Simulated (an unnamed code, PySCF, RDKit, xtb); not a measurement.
# C4H10BN: which of the isomers drawn lies lowest?

Which of a sample of isomers of C4H10BN is the most stable in the gas at 298.15 K, and what are its properties? The sample is small against all isomers, and the most stable one of this formula need not be in it.

Plan: many cheap relaxations first (GFN2-xTB), then density-functional screening, relaxation at PBE-D3(BJ)/def2-SVP, vibrations (at GFN2-xTB) and a final energy. The numbers are computed, not measured.

## 1. Drawing up candidates

Isomers were taken from a list of plausible structures; this is a sample, not all of them. That gives 5 candidates.

| label | SMILES | spin |
| --- | --- | --- |
| c001 | B[C@@H]1CC[C@@H]1N | singlet |
| c142 | B[C@@H]1CC[C@H]1N | singlet |
| c448 | B[C@H]1C[C@H](N)C1 | singlet |
| c595 | BC1(N)CCC1 | singlet |
| c760 | B[C@H]1C[C@@H](N)C1 | singlet |

Candidates are built by distance geometry, with a force field where one applies, in up to four conformers (letters a to d).

## 2. Cheap relaxation of all starts

All 9 starts are relaxed the same way. One of them, c448b (taken from a list of positional isomers, embedded by distance geometry and UFF), in full:

Input file start.xyz:

```xyz
16
c448b
C      0.080850    -0.363811    -0.016884
C     -0.383442    -1.771074    -0.353832
C     -1.716701    -1.493643     0.326240
C     -1.282882    -0.141069     0.716147
B      1.356590    -0.305997     0.975701
N     -2.829990    -1.520649    -0.602089
H      2.271945     0.370961     0.696525
H      1.353608    -0.980638     1.982234
H      0.195840     0.302658    -0.907568
H      0.230979    -2.601206     0.090588
H     -0.436950    -1.875776    -1.510847
H     -1.910126    -2.178404     1.209253
H     -2.633693    -0.862568    -1.365107
H     -3.702790    -1.197968    -0.149876
H     -1.815910     0.720607     0.229763
H     -1.169293     0.000986     1.820874
```

The run is started by

```bash
xtb start.xyz --gfn 2 --opt
```

Standard output (excerpt; [...] marks lines left out):

```text
* xtb version 6.7.1
[...]
          :  # basis functions                  34          :
[...]
          :  # electrons                        34          :
[...]
          :  Hamiltonian                  GFN2-xTB          :
[...]
          :  net charge                          0          :
          :  unpaired electrons                  0          :
[...]
   *** convergence criteria satisfied after 11 iterations ***
[...]
   *** GEOMETRY OPTIMIZATION CONVERGED AFTER 25 ITERATIONS ***
[...]
   *** convergence criteria satisfied after 3 iterations ***
[...]
         ::                     SUMMARY                     ::
         :::::::::::::::::::::::::::::::::::::::::::::::::::::
         :: total energy             -17.775907956036 Eh    ::
         :: gradient norm              0.000674324503 Eh/a0 ::
         :: HOMO-LUMO gap              3.019320484122 eV    ::
         ::.................................................::
         :: SCC energy               -18.009851800791 Eh    ::
         :: -> isotropic ES            0.030076599513 Eh    ::
         :: -> anisotropic ES          0.007192366313 Eh    ::
         :: -> anisotropic XC          0.010435300282 Eh    ::
         :: -> dispersion             -0.009394370645 Eh    ::
         :: repulsion energy           0.233943844755 Eh    ::
         :: add. restraining           0.000000000000 Eh    ::
         :: total charge               0.000000000000 e     ::
         :::::::::::::::::::::::::::::::::::::::::::::::::::::
[...]
        17        2.0000           -0.3643236              -9.9137 (HOMO)
        18                         -0.2533656              -6.8944 (LUMO)
[...]
          | TOTAL ENERGY              -17.775907956036 Eh   |
          | GRADIENT NORM               0.000674324503 Eh/α |
          | HOMO-LUMO GAP               3.019320484122 eV   |
           -------------------------------------------------
[...]
```

## 3. The minima found

9 of the 9 relaxations converged. 9 distinct structures remain:

| label | start | SMILES after | spin | energy (kcal/mol) |
| --- | --- | --- | --- | --- |
| c001b | drawn | B[C@@H]1CC[C@@H]1N | singlet | 0.0 |
| c142b | drawn | B[C@@H]1CC[C@H]1N | singlet | 0.1 |
| c760b | drawn | B[C@H]1C[C@@H](N)C1 | singlet | 0.3 |
| c001a | drawn | B[C@@H]1CC[C@@H]1N | singlet | 0.8 |
| c142a | drawn | B[C@@H]1CC[C@H]1N | singlet | 0.9 |
| c448b | drawn | B[C@H]1C[C@H](N)C1 | singlet | 0.9 |
| c760a | drawn | B[C@H]1C[C@@H](N)C1 | singlet | 1.6 |
| c595a | drawn | BC1(N)CCC1 | singlet | 1.7 |
| c448a | drawn | B[C@H]1C[C@H](N)C1 | singlet | 1.7 |

## 4. Screening with a density functional

A choice of the minima (the low ones first, few conformers of a pattern, up to a cap) and the lowest that fell apart get a single point at r2SCAN-D4/def2-SVP on the tight-binding geometry, and one at HF/STO-3G for comparison. The lowest singlets are also tried as triplets at the same geometry (label ending in t). The first, c001b:

Input file input.yaml:

```yaml
crystal:
  periodic: [false, false, false]
  atoms:
    - symbol: C
      position_ang: [-1.348918, -0.352667, 0.605588]
    - symbol: C
      position_ang: [-1.770323, -1.825650, 0.797918]
    - symbol: C
      position_ang: [-0.955281, -2.220898, -0.440333]
    - symbol: C
      position_ang: [-0.747520, -0.739669, -0.792561]
    - symbol: B
      position_ang: [-0.451807, 0.350008, 1.674299]
    - symbol: "N"
      position_ang: [0.602803, -0.379186, -1.134260]
    - symbol: H
      position_ang: [0.220018, 1.261283, 1.371578]
    - symbol: H
      position_ang: [-0.463312, -0.008018, 2.787690]
    - symbol: H
      position_ang: [-2.211556, 0.313927, 0.481404]
    - symbol: H
      position_ang: [-1.450095, -2.283139, 1.731927]
    - symbol: H
      position_ang: [-2.839100, -1.991827, 0.675706]
    - symbol: H
      position_ang: [-1.474676, -2.814462, -1.189066]
    - symbol: H
      position_ang: [-0.014616, -2.709936, -0.194729]
    - symbol: H
      position_ang: [-1.386090, -0.414681, -1.618385]
    - symbol: H
      position_ang: [1.238472, -0.637578, -0.386624]
    - symbol: H
      position_ang: [0.683615, 0.620305, -1.281785]
basis:
  gaussian: {orbitals: def2-SVP}
output: {orbitals: {seedname: orbitals}}
hamiltonian: {xc: r2scan, dispersion: d4}
scf: {lower_state_search: "off"}
```

The run is started by

```bash
dft run input.yaml --threads 2 --pin off --max-ram 5220MiB --events-out events.jsonl --progress --plain --runs-dir runs
```

Standard output (excerpt; [...] marks lines left out):

```text
Warning: RAYON_NUM_THREADS=2 ignored (pool sized by the plan → 2); use --threads N
Functional definition: r2SCAN
  name "r2SCAN"
[...]
1538 factors; their error is unknown
[...]
mean field -6466.87179946 eV, -237.6531552269 hartree, gradient 2.0e-6 eV, S^2 0.000000; 0 other end points of the search recorded, 0 dependent functions left out
reference -6466.87181070 eV, -237.6531556399 hartree; 23, 23 occupied and 111, 111 virtual orbitals, 1538 factors
Total energy: -6466.96035802 eV, -237.6564096942 hartree
Checks for a lower state left out: stability, starts, cluster_reference, orbital_swaps, neighbouring_geometries, increment
```

Run time: 2.7 s. Hardware: 2 threads of Intel Xeon 6975P-C (Granite Rapids), shared host.

Relative energies in kcal/mol, each column from its lowest structure that stays in one piece:

| label | SMILES | spin | GFN2-xTB | HF/STO-3G | r2SCAN-D4/def2-SVP |
| --- | --- | --- | --- | --- | --- |
| c595a | BC1(N)CCC1 | singlet | 1.7 | 2.3 | 0.0 |
| c142b | B[C@@H]1CC[C@H]1N | singlet | 0.1 | 0.0 | 0.0 |
| c001b | B[C@@H]1CC[C@@H]1N | singlet | 0.0 | 1.3 | 0.0 |
| c448b | B[C@H]1C[C@H](N)C1 | singlet | 0.9 | 0.5 | 0.3 |
| c142a | B[C@@H]1CC[C@H]1N | singlet | 0.9 | 0.9 | 0.5 |
| c001a | B[C@@H]1CC[C@@H]1N | singlet | 0.8 | 1.8 | 0.5 |
| c760b | B[C@H]1C[C@@H](N)C1 | singlet | 0.3 | 0.2 | 0.7 |
| c760a | B[C@H]1C[C@@H](N)C1 | singlet | 1.6 | 1.0 | 1.0 |
| c448a | B[C@H]1C[C@H](N)C1 | singlet | 1.7 | 1.7 | 1.4 |
| c595at | BC1(N)CCC1 | triplet | – | – | 88.8 |
| c142bt | B[C@@H]1CC[C@H]1N | triplet | – | – | 94.6 |

## 5. Refinement at PBE-D3(BJ)/def2-SVP

5 candidates are relaxed at PBE-D3(BJ)/def2-SVP (chosen among the lowest in one piece, one conformer a pattern). The first, c595a:

Input file input.yaml:

```yaml
crystal:
  periodic: [false, false, false]
  atoms:
    - {symbol: C, position_ang: [-1.979245, 0.571839, 0.352692]}
    - {symbol: C, position_ang: [-1.548955, -0.917056, -0.003595]}
    - {symbol: C, position_ang: [-0.286156, -0.724882, 0.839609]}
    - {symbol: C, position_ang: [-0.848900, 0.583839, 1.406688]}
    - {symbol: B, position_ang: [-1.723444, 1.263617, -1.025228]}
    - {symbol: "N", position_ang: [-3.284929, 0.752870, 0.938996]}
    - {symbol: H, position_ang: [-0.634935, 1.531409, -1.350598]}
    - {symbol: H, position_ang: [-2.613021, 1.402040, -1.771609]}
    - {symbol: H, position_ang: [-4.015573, 0.717058, 0.238894]}
    - {symbol: H, position_ang: [-3.476594, 0.050487, 1.646723]}
    - {symbol: H, position_ang: [-1.397477, -1.156651, -1.055694]}
    - {symbol: H, position_ang: [-2.253028, -1.633014, 0.420129]}
    - {symbol: H, position_ang: [0.601358, -0.572522, 0.229387]}
    - {symbol: H, position_ang: [-0.082410, -1.510419, 1.565910]}
    - {symbol: H, position_ang: [-1.242977, 0.475283, 2.415660]}
    - {symbol: H, position_ang: [-0.186789, 1.445171, 1.378328]}
basis:
  gaussian: {orbitals: def2-SVP}
scf: {lower_state_search: off}
relax: {f_tol: 0.006}
hamiltonian: {xc: pbe, dispersion: d3bj}
magnetization: {spin_polarized: false}
```

The run is started by

```bash
dft run input.yaml --threads 2 --pin off --max-ram 5220MiB --events-out events.jsonl --progress --plain --runs-dir runs
```

Standard output (excerpt; [...] marks lines left out):

```text
Warning: RAYON_NUM_THREADS=2 ignored (pool sized by the plan → 2); use --threads N
[...]
Functional definition: PBE
  name "PBE"
[...]
1538 factors; their error is unknown
[...]
mean field -6461.92670976 eV, -237.4714265326 hartree, gradient 9.4e-6 eV, S^2 0.000000; 0 other end points of the search recorded, 0 dependent functions left out
[...]
reference -6461.92674664 eV, -237.4714278878 hartree; 23, 23 occupied and 111, 111 virtual orbitals, 1538 factors
[...]
Atom 12 at     0.533901     0.252146     0.282528 Å, force     0.000039    -0.000135    -0.000039 eV/Å
Atom 13 at     0.386046    -1.296615     1.160728 Å, force    -0.000235     0.000185    -0.000375 eV/Å
Atom 14 at    -1.771397    -0.643496     2.111288 Å, force    -0.000043     0.000294    -0.000252 eV/Å
Atom 15 at    -0.829319     0.862721     2.295895 Å, force    -0.000283    -0.000531    -0.001018 eV/Å
Dipole moment:    -0.354647     0.513348     0.907193 e Å
Checks for a lower state left out: stability, starts, cluster_reference, orbital_swaps, neighbouring_geometries, increment
```

Run time: 54 s. Hardware: 2 threads of Intel Xeon 6975P-C (Granite Rapids), shared host.

Energy change by step (eV): 0.0000, -0.1774, -0.2335, -0.2714, -0.2779, -0.3494, -0.4932, -0.6521, -0.8922, -1.0010, -1.1131, -1.1807, -1.2302, -1.2762, -1.3182, -1.3542, -1.3827, -1.4010, -1.3906, -1.4195, -1.4338, -1.4360, -1.4364, -1.4366, -1.4367, -1.4367, -1.4367, -1.4367.

After the run. Bond lengths: C2–C3 1.542 Å, C1–C4 1.502 Å, C3–C4 1.543 Å, C1–B5 1.569 Å, C2–B5 1.639 Å, C1–N6 1.321 Å, B5–H7 1.265 Å, B5–H8 1.233 Å, N6–H9 1.023 Å, N6–H10 1.025 Å, C2–H11 1.108 Å, C2–H12 1.114 Å, C3–H13 1.112 Å, C3–H14 1.111 Å, C4–H15 1.117 Å, C4–H16 1.113 Å. Some angles: C2–C3–C4 105.0°, C3–C2–B5 102.2°, C1–C4–C3 105.5°, C4–C1–B5 110.4°, C4–C1–N6 120.3°, B5–C1–N6 129.3°, C1–B5–C2 101.4°, C2–C3–H13 109.6°, C2–C3–H14 115.3°, C4–C3–H13 108.6°.

## 6. Ranking at PBE-D3(BJ)/def2-SVP

| label | spin | r2SCAN-D4/def2-SVP (kcal/mol) | PBE-D3(BJ)/def2-SVP, relaxed (kcal/mol) | time | note |
| --- | --- | --- | --- | --- | --- |
| c595a | singlet | 0.0 | 0.0 | 54 s | rearranged to [NH2+]=C1[BH2-]CCC1 |
| c760b | singlet | 0.7 | 27.3 | 79 s |  |
| c448b | singlet | 0.3 | 27.9 | 25 s |  |
| c142b | singlet | 0.0 | 28.0 | 63 s |  |
| c001b | singlet | 0.0 | 28.5 | 31 s |  |

c595a: Bond lengths: C2–C3 1.542 Å, C1–C4 1.502 Å, C3–C4 1.543 Å, C1–B5 1.569 Å, C2–B5 1.639 Å, C1–N6 1.321 Å, B5–H7 1.265 Å, B5–H8 1.233 Å, N6–H9 1.023 Å, N6–H10 1.025 Å, C2–H11 1.108 Å, C2–H12 1.114 Å, C3–H13 1.112 Å, C3–H14 1.111 Å, C4–H15 1.117 Å, C4–H16 1.113 Å. Some angles: C2–C3–C4 105.0°, C3–C2–B5 102.2°, C1–C4–C3 105.5°, C4–C1–B5 110.4°, C4–C1–N6 120.3°, B5–C1–N6 129.3°, C1–B5–C2 101.4°, C2–C3–H13 109.6°, C2–C3–H14 115.3°, C4–C3–H13 108.6°.

c760b: Bond lengths: C1–C2 1.545 Å, C2–C3 1.551 Å, C1–C4 1.598 Å, C3–C4 1.575 Å, C1–B5 1.534 Å, C3–N6 1.441 Å, B5–H7 1.218 Å, B5–H8 1.221 Å, C1–H9 1.103 Å, C2–H10 1.107 Å, C2–H11 1.109 Å, C3–H12 1.111 Å, N6–H13 1.028 Å, N6–H14 1.029 Å, C4–H15 1.126 Å, C4–H16 1.107 Å. Some angles: C1–C2–C3 90.8°, C2–C1–C4 90.1°, C2–C1–B5 120.5°, C4–C1–B5 82.5°, C2–C3–C4 90.7°, C2–C3–N6 115.7°, C4–C3–N6 121.2°, C1–C4–C3 88.0°, C1–C2–H10 116.0°, C1–C2–H11 113.9°.

c448b: Bond lengths: C1–C2 1.545 Å, C2–C3 1.549 Å, C1–C4 1.602 Å, C3–C4 1.570 Å, C1–B5 1.535 Å, C3–N6 1.442 Å, B5–H7 1.218 Å, B5–H8 1.220 Å, C1–H9 1.104 Å, C2–H10 1.108 Å, C2–H11 1.109 Å, C3–H12 1.110 Å, N6–H13 1.029 Å, N6–H14 1.028 Å, C4–H15 1.108 Å, C4–H16 1.122 Å. Some angles: C1–C2–C3 90.9°, C2–C1–C4 89.3°, C2–C1–B5 122.0°, C4–C1–B5 84.8°, C2–C3–C4 90.3°, C2–C3–N6 115.8°, C4–C3–N6 120.8°, C1–C4–C3 88.1°, C1–C2–H10 117.0°, C1–C2–H11 112.7°.

c142b: Bond lengths: C1–C2 1.546 Å, C2–C3 1.548 Å, C1–C4 1.607 Å, C3–C4 1.568 Å, C1–B5 1.536 Å, C4–N6 1.432 Å, B5–H7 1.216 Å, B5–H8 1.222 Å, C1–H9 1.105 Å, C2–H10 1.107 Å, C2–H11 1.108 Å, C3–H12 1.109 Å, C3–H13 1.109 Å, C4–H14 1.127 Å, N6–H15 1.027 Å, N6–H16 1.027 Å. Some angles: C1–C2–C3 90.4°, C2–C1–C4 90.3°, C2–C1–B5 121.0°, C4–C1–B5 86.1°, C2–C3–C4 91.7°, C1–C4–C3 87.4°, C1–C4–N6 115.6°, C3–C4–N6 123.6°, C1–C2–H10 115.1°, C1–C2–H11 113.7°.

## 7. Harmonic analysis of the finalists

The lowest few in one piece go on as finalists (c142b, c001b drop out). In this search the thermal terms come from GFN2-xTB at its own nearest minimum. The first, c595a:

Input file start.xyz:

```xyz
16
c595a
C     -2.270046     0.729941     0.621569
C     -1.003086    -1.026681    -0.592542
C     -0.192527    -0.519746     0.617577
C     -1.231870     0.150998     1.540366
B     -2.061491     0.200330    -0.840305
N     -3.167099     1.583884     1.081775
H     -1.381905     1.204564    -1.200910
H     -3.058180     0.121346    -1.561666
H     -3.898559     1.931710     0.456316
H     -3.146454     1.961280     2.034439
H     -0.350535    -1.262400    -1.456989
H     -1.530553    -1.970914    -0.323778
H      0.533901     0.252146     0.282528
H      0.386046    -1.296615     1.160728
H     -1.771397    -0.643496     2.111288
H     -0.829319     0.862721     2.295895
```

The run is started by

```bash
xtb start.xyz --gfn 2 --ohess tight
```

Standard output (excerpt; [...] marks lines left out):

```text
[...]
         ::                     SUMMARY                     ::
         :::::::::::::::::::::::::::::::::::::::::::::::::::::
         :: total energy             -17.781116253796 Eh    ::
         :: gradient norm              0.000150575798 Eh/a0 ::
         :: HOMO-LUMO gap              2.601577048645 eV    ::
         ::.................................................::
         :: SCC energy               -18.032822885563 Eh    ::
         :: -> isotropic ES            0.042882019658 Eh    ::
         :: -> anisotropic ES          0.009406358671 Eh    ::
         :: -> anisotropic XC          0.011209983048 Eh    ::
         :: -> dispersion             -0.009969404756 Eh    ::
         :: repulsion energy           0.251706631767 Eh    ::
         :: add. restraining           0.000000000000 Eh    ::
         :: total charge              -0.000000000000 e     ::
         :::::::::::::::::::::::::::::::::::::::::::::::::::::
[...]
          | TOTAL ENERGY              -17.781116253806 Eh   |
          | TOTAL ENTHALPY            -17.638275218831 Eh   |
          | TOTAL FREE ENERGY         -17.675226286240 Eh   |
          | GRADIENT NORM               0.000150724356 Eh/α |
[...]
```

## 8. Thermal terms of the finalists

As xtb prints them, at 298.15 K, with its own treatment of low modes:

| label | SMILES | spin | lowest mode (cm⁻¹) | zero-point (kcal/mol) | G − E (kcal/mol) |
| --- | --- | --- | --- | --- | --- |
| c595a | [NH2+]=C1[BH2-]CCC1 | singlet | 114 | 85.0 | 66.4 |
| c760b | B[C@H]1C[C@@H](N)C1 | singlet | 62 | 84.9 | 65.6 |
| c448b | B[C@H]1C[C@H](N)C1 | singlet | 50 | 85.0 | 65.6 |

## 9. Last filter: a higher level

Each finalist gets a single point at CCSD(T)/def2-SVP + MP2/def2-TZVPP - MP2/def2-SVP.

c595a, CCSD(T)/def2-SVP:

Input file input.yaml:

```yaml
basis:
  gaussian: {orbitals: def2-SVP}
crystal:
  periodic: [false, false, false]
  atoms:
    - {symbol: C, position_ang: [-2.270046, 0.729941, 0.621569]}
    - {symbol: C, position_ang: [-1.003086, -1.026681, -0.592542]}
    - {symbol: C, position_ang: [-0.192527, -0.519746, 0.617577]}
    - {symbol: C, position_ang: [-1.231870, 0.150998, 1.540366]}
    - {symbol: B, position_ang: [-2.061491, 0.200330, -0.840305]}
    - {symbol: "N", position_ang: [-3.167099, 1.583884, 1.081775]}
    - {symbol: H, position_ang: [-1.381905, 1.204564, -1.200910]}
    - {symbol: H, position_ang: [-3.058180, 0.121346, -1.561666]}
    - {symbol: H, position_ang: [-3.898559, 1.931710, 0.456316]}
    - {symbol: H, position_ang: [-3.146454, 1.961280, 2.034439]}
    - {symbol: H, position_ang: [-0.350535, -1.262400, -1.456989]}
    - {symbol: H, position_ang: [-1.530553, -1.970914, -0.323778]}
    - {symbol: H, position_ang: [0.533901, 0.252146, 0.282528]}
    - {symbol: H, position_ang: [0.386046, -1.296615, 1.160728]}
    - {symbol: H, position_ang: [-1.771397, -0.643496, 2.111288]}
    - {symbol: H, position_ang: [-0.829319, 0.862721, 2.295895]}
correlation: {method: ccsd_t, frozen_orbitals: {"N": 1, C: 1, B: 1, H: 0}}
```

The run is started by

```bash
dft run input.yaml --threads 2 --pin off --max-ram 5220MiB --events-out events.jsonl --progress --plain --runs-dir runs
```

Standard output (excerpt; [...] marks lines left out):

```text
Warning: RAYON_NUM_THREADS=2 ignored (pool sized by the plan → 2); use --threads N
Functional definition: HF
  name "HF"
[...]
1392 factors; integrals over basis functions are off by at most 1.2e-3 eV
[...]
mean field -6427.95442251 eV, -236.2229680031 hartree, gradient 3.8e-6 eV, S^2 0.000000; 0 other end points of the search recorded, 0 dependent functions left out
6 core orbitals not correlated: weight in the atoms' cores, before any rotation towards them, 1.000 or more for the frozen orbitals, at most 0.000 for the correlated occupied ones
reference -6427.95442251 eV, -236.2229680031 hartree; 17, 17 occupied and 111, 111 virtual orbitals, 1392 factors
second order -22.34483354 eV of doubles, -0.00000000 eV of singles
cycle   1  -23.45555295 eV  change    -1.1e0 eV  update   1.1e-1
[...]
cycle   9  -24.21143826 eV  change   -1.9e-5 eV  update   4.0e-5
perturbative correction -0.82501944 eV, -0.0303189052 hartree
Total energy: -6452.99088020 eV, -237.1430408531 hartree
```

It took 17 s on 2 threads of Intel Xeon 6975P-C (Granite Rapids), shared host; peak memory 1 GiB.

## 10. c595a at MP2/def2-TZVPP

input.yaml: that of step 9 with these lines changed.

```diff
@@ -1,3 +1 @@
-basis:
-  gaussian: {orbitals: def2-SVP}
 crystal:
@@ -10,3 +8,3 @@
     - {symbol: B, position_ang: [-2.061491, 0.200330, -0.840305]}
-    - {symbol: "N", position_ang: [-3.167099, 1.583884, 1.081775]}
+    - {symbol: N, position_ang: [-3.167099, 1.583884, 1.081775]}
     - {symbol: H, position_ang: [-1.381905, 1.204564, -1.200910]}
@@ -21,2 +19,7 @@
     - {symbol: H, position_ang: [-0.829319, 0.862721, 2.295895]}
-correlation: {method: ccsd_t, frozen_orbitals: {"N": 1, C: 1, B: 1, H: 0}}
+basis:
+  gaussian:
+    orbitals: def2-TZVPP
+correlation:
+  method: mp2
+  frozen_orbitals: {"N": 1, C: 1, B: 1, H: 0}
```

The run is started by

```bash
dft run input.yaml --threads 2 --pin off --max-ram 5220MiB --events-out events.jsonl --progress --plain --runs-dir runs
```

Standard output (excerpt; [...] marks lines left out):

```text
Warning: RAYON_NUM_THREADS=2 ignored (pool sized by the plan → 2); use --threads N
[... 2 set-up lines as earlier in the session ...]
[...]
1906 factors; integrals over basis functions are off by at most 1.1e-3 eV
[...]
mean field -6434.96141906 eV, -236.4804703768 hartree, gradient 2.2e-6 eV, S^2 0.000000; 0 other end points of the search recorded, 0 dependent functions left out
6 core orbitals not correlated: weight in the atoms' cores, before any rotation towards them, 1.000 or more for the frozen orbitals, at most 0.000 for the correlated occupied ones
reference -6434.96141906 eV, -236.4804703768 hartree; 17, 17 occupied and 303, 303 virtual orbitals, 1906 factors
second order -27.23906991 eV of doubles, -0.00000000 eV of singles
Total energy: -6462.20048896 eV, -237.4814877326 hartree
```

Wall time 13 s (2 threads of Intel Xeon 6975P-C (Granite Rapids), shared host); peak memory 1.1 GiB.

[end of part 1 of 2]
